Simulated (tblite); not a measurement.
# C26H32B4: the cost of one run

Programs: tblite 0.8.0 and PySCF 2.14.0, with routines of our own; each step states its level. All values are computed. Atoms count from 0.

## 1. The starting structure

62 atoms, charge 0, multiplicity 1; geometry from: force field, distance geometry or constructed start.

## 2. Geometry optimisation with GFN2-xTB

Job settings and geometry (Å):

```
{"job": {"kind": "relax", "xc": "GFN2-xTB", "basis": "xTB"}, "charge": 0, "multiplicity": 1}
C      6.257200    -3.264100     0.230900
B      6.115400    -1.816300    -0.436900
C      7.251300    -1.333400    -1.446800
C      4.826000    -0.929500    -0.173700
C      3.573700    -1.556000    -0.315600
C      2.384500    -0.820300    -0.210300
C      1.143900    -1.446300    -0.376500
C     -0.040500    -0.706100    -0.267700
C     -1.285500    -1.337400    -0.434000
C     -2.478400    -0.594900    -0.328400
C     -3.720800    -1.220900    -0.489300
C     -4.920700    -0.493500    -0.376400
B     -6.290600    -1.304400    -0.461100
C     -6.364400    -2.637500    -1.343900
C     -7.414200    -1.080500     0.646500
C     -4.858700     0.909000    -0.123800
B     -6.142700     1.841300    -0.106600
C     -6.198300     3.072600     0.895400
C     -7.033800     1.942500    -1.423900
C     -3.601500     1.525900     0.044300
C     -2.420500     0.791500    -0.054400
C     -1.175100     1.418100     0.107500
C      0.016900     0.682100     0.009800
C      1.253600     1.300000     0.165700
C      2.445600     0.566200     0.062500
C      3.681800     1.185300     0.235800
C      4.884900     0.454800     0.140100
B      6.240300     1.211100     0.479800
C      6.418000     2.740000     0.060500
C      7.173700     0.642900     1.647100
H      5.448800    -3.928300    -0.133700
H      7.230400    -3.711600    -0.028600
H      6.181000    -3.166900     1.333800
H      7.334300    -2.066300    -2.271600
H      6.987300    -0.340400    -1.881100
H      8.221100    -1.258600    -0.925800
H      3.516900    -2.610600    -0.563300
H      1.100900    -2.509100    -0.585500
H     -1.331300    -2.403100    -0.642200
H     -3.750400    -2.285300    -0.665500
H     -7.416100    -2.819900    -1.649400
H     -5.733100    -2.536900    -2.246700
H     -6.004900    -3.498200    -0.744700
H     -8.032700    -0.205400     0.392500
H     -6.937600    -0.930500     1.638400
H     -8.075000    -1.973400     0.700400
H     -7.252200     3.336200     1.109400
H     -5.691200     3.953900     0.441900
H     -5.691500     2.812200     1.849400
H     -6.649500     2.766400    -2.060600
H     -8.087400     2.144100    -1.145400
H     -6.988500     0.997900    -2.006000
H     -3.545400     2.592100     0.224500
H     -1.133800     2.478800     0.313300
H      1.302700     2.366900     0.378600
H      3.716000     2.246600     0.473800
H      7.501100     2.959700    -0.081300
H      6.010600     3.400300     0.859800
H      5.882200     2.936600    -0.885300
H      7.777900    -0.205800     1.275000
H      6.537800     0.303900     2.492500
H      7.864600     1.434200     2.003500
```

Run with:

```
$ OMP_NUM_THREADS=2 python large_run.py task.json out
```

One launch serves the whole session: the jobs run in the order shown.

**Question.** How long does this first job take on 2 threads of Arm Neoverse V2, shared host, and how much memory does it need?

About 2.9 s, with a peak of 0.19 GiB.
